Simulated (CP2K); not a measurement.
# SnH2F2 (SMILES [F][SnH2][F]): PM6

Aim: the vertical ionisation energy of SnH2F2 at PM6, from 2 runs. 

The calculation is run with CP2K 2026.2.

1 further run of the same task is left out (it didn't finish). Runs told in other sessions of the task aren't counted.

## Step 1: The system as given

SnH2F2: 5 atoms, total charge 0, spin state singlet. As SMILES, `[F][SnH2][F]`. Geometry: relaxed at PBE0-D4/def2-TZVP.

Bond lengths: F1–Sn2 1.909 Å, Sn2–F3 1.909 Å, Sn2–H4 1.692 Å, Sn2–H5 1.692 Å. Angles: F1–Sn2–F3 103.3°, F1–Sn2–H4 107.1°, F1–Sn2–H5 107.1°, F3–Sn2–H4 107.1°, F3–Sn2–H5 107.1°, H4–Sn2–H5 123.6°.

## Step 2: The energy at PM6

The input, job.inp:

```
&global
 project job
 run_type ENERGY
 print_level MEDIUM
&end

&force_eval
 method QUICKSTEP
 &dft
  charge 0
  multiplicity 1
  &qs
   method PM6
   eps_default 1.0E-10
   &se
    &coulomb
     cutoff [angstrom] 50
     rc_range [angstrom] 0
    &end
    &exchange
     cutoff [angstrom] 50
     rc_range [angstrom] 0
    &end
   &end
  &end
  &poisson
   periodic NONE
   poisson_solver ANALYTIC
  &end
  &scf
   scf_guess ATOMIC
   eps_scf 1.0E-07
   max_scf 150
   &diagonalization
    algorithm STANDARD
   &end
   &mixing
    method DIRECT_P_MIXING
    alpha 0.4
   &end
  &end
  &print
   &moments
    periodic F
    reference COM
    max_moment 1
   &end
   &mo ON
    energies T
    occupation_numbers T
    ndigits 6
    &each
     qs_scf 0
    &end
    add_last NUMERIC
   &end
   &hirshfeld OFF
   &end
  &end
 &end
 &subsys
  &cell
   abc [angstrom] 10.8 10.7 10.6
   periodic NONE
  &end
  &coord
   F      4.880500     5.211900     6.615250
   Sn     5.352900     5.495000     4.787650
   F      3.992800     6.678900     4.161450
   H      5.136600     4.021100     3.984750
   H      6.807200     6.360300     4.778850
  &end
 &end
&end
```

Command:

```sh
OMP_NUM_THREADS=1 cp2k.psmp -i job.inp -o job.out
```

The log of the run:

```text
CP2K| version string:                                       CP2K version 2026.2
[...]
 GLOBAL| Method name                                                        CP2K
[...]
 GLOBAL| Run type                                                         ENERGY
[...]
                             - Atoms:                                          5
[...]
                             - Spherical basis functions:                     14
[...]
 Number of electrons:                                                         20
[...]
     1 P_Mix/Diag. 0.40E+00    0.0     0.81736619       -35.7805620755 -3.58E+01
[...]
    18 DIIS/Diag.  0.35E-07    0.0     0.00000004       -38.3666756354 -8.53E-14
  *** SCF run converged in    18 steps ***
  Core-core repulsion energy [eV]:                            757.63209735640532
  Core Hamiltonian energy [eV]:                             -1779.26308271967196
  Two-electron integral energy [eV]:                          -44.75870530329300
  Electronic energy [eV]:                                   -1801.64243537131824
  Total energy [eV]:                                        -1044.01033801491303
  Atomic reference energy [eV]:                              1039.43639406653210
  Heat of formation [kcal/mol]:                              -105.47766155903825
[...]
 SE_DIPOLE| Moment [Debye]         -3.51904615       1.72982102       2.30698272
 SE_DIPOLE| Derivative [a.u.]       0.00000000       0.00000000       0.00000000
 ENERGY| Total FORCE_EVAL ( QS ) energy [hartree]            -38.366675635402117
[...]
```

Run time: 0.76 s. Hardware: 1 thread of Intel Xeon 6975P-C (Granite Rapids), shared host; peak memory 0.19 GiB.

## Step 3: The doublet cation at the same level

The input, mol.inp:

```
&FORCE_EVAL
 METHOD Quickstep
 &DFT
  CHARGE 1
  MULTIPLICITY 2
  UNRESTRICTED_KOHN_SHAM T
  &QS
   METHOD PM6
   EPS_DEFAULT 1.0E-10
   &SE
    &COULOMB
     CUTOFF [angstrom] 50
     RC_RANGE [angstrom] 0
    &END COULOMB
    &EXCHANGE
     CUTOFF [angstrom] 50
     RC_RANGE [angstrom] 0
    &END EXCHANGE
   &END SE
  &END QS
  &POISSON
   PERIODIC NONE
   POISSON_SOLVER ANALYTIC
  &END POISSON
  &SCF
   SCF_GUESS ATOMIC
   EPS_SCF 1.0E-07
   MAX_SCF 150
   &DIAGONALIZATION
    ALGORITHM STANDARD
   &END DIAGONALIZATION
   &MIXING
    METHOD DIRECT_P_MIXING
    ALPHA 0.4
   &END MIXING
  &END SCF
  # extra output
  &PRINT
   &MOMENTS
    PERIODIC F
    REFERENCE COM
    MAX_MOMENT 1
   &END MOMENTS
   &MO ON
    ENERGIES T
    OCCUPATION_NUMBERS T
    NDIGITS 6
    &EACH
     QS_SCF 0
    &END EACH
    ADD_LAST NUMERIC
   &END MO
   &HIRSHFELD OFF
   &END HIRSHFELD
  &END PRINT
 &END DFT
 &SUBSYS
  # vacuum box
  &CELL
   ABC 10.8 10.7 10.6
   PERIODIC NONE
  &END CELL
  &COORD
   F      4.880500     5.211900     6.615250
   Sn     5.352900     5.495000     4.787650
   F      3.992800     6.678900     4.161450
   H      5.136600     4.021100     3.984750
   H      6.807200     6.360300     4.778850
  &END COORD
 &END SUBSYS
&END FORCE_EVAL
&GLOBAL
 PROJECT_NAME mol
 RUN_TYPE ENERGY
 PRINT_LEVEL MEDIUM
&END GLOBAL
```

Command:

```sh
OMP_NUM_THREADS=1 cp2k.psmp -i mol.inp > mol.out 2>&1
```

The log of the run:

```text
CP2K| version string:                                       CP2K version 2026.2
[...]
 GLOBAL| Method name                                                        CP2K
[...]
 GLOBAL| Run type                                                         ENERGY
[...]
                             - Atoms:                                          5
[...]
                             - Spherical basis functions:                     14
[...]
 Number of electrons:                                                         10
[...]
     1 P_Mix/Diag. 0.40E+00    0.0     0.43408348       -35.1249882840 -3.51E+01
[...]
    72 DIIS/Diag.  0.64E-07    0.0     0.00000010       -37.9287234007 -1.21E-13
  *** SCF run converged in    72 steps ***
  Core-core repulsion energy [eV]:                            757.63209735640532
  Core Hamiltonian energy [eV]:                             -1745.17596262153779
  Two-electron integral energy [eV]:                          -89.09837276158503
  Electronic energy [eV]:                                   -1789.72514900233000
  Total energy [eV]:                                        -1032.09305164592502
  Atomic reference energy [eV]:                              1039.43639406653210
  Heat of formation [kcal/mol]:                               169.34151255331963
[...]
 SE_DIPOLE| Moment [Debye]         -5.14582977       2.53004832       3.37388979
 SE_DIPOLE| Derivative [a.u.]       0.00000000       0.00000000       0.00000000
 ENERGY| Total FORCE_EVAL ( QS ) energy [hartree]            -37.928723400712052
[...]
```

It took 0.84 s on 1 thread of Intel Xeon 6975P-C (Granite Rapids), shared host; peak memory 0.19 GiB.

## Step 4: Outcome

At PM6:

```
                                          quantity            value
                      singlet SnH2F2: total energy     -38.36668 Eh
                     singlet SnH2F2: dipole moment           4.55 D
                       singlet SnH2F2: HOMO energy        -12.18 eV
                 singlet SnH2F2: heat of formation  -105.5 kcal/mol
                      doublet cation: total energy     -37.92872 Eh
doublet cation: HOMO energy (highest over α and β)        -18.25 eV
                 doublet cation: heat of formation   169.3 kcal/mol
vertical ionisation energy (to the doublet cation)        11.917 eV
```

What this shows: The vertical ionisation energy comes to 11.92 eV (1150 kJ/mol).
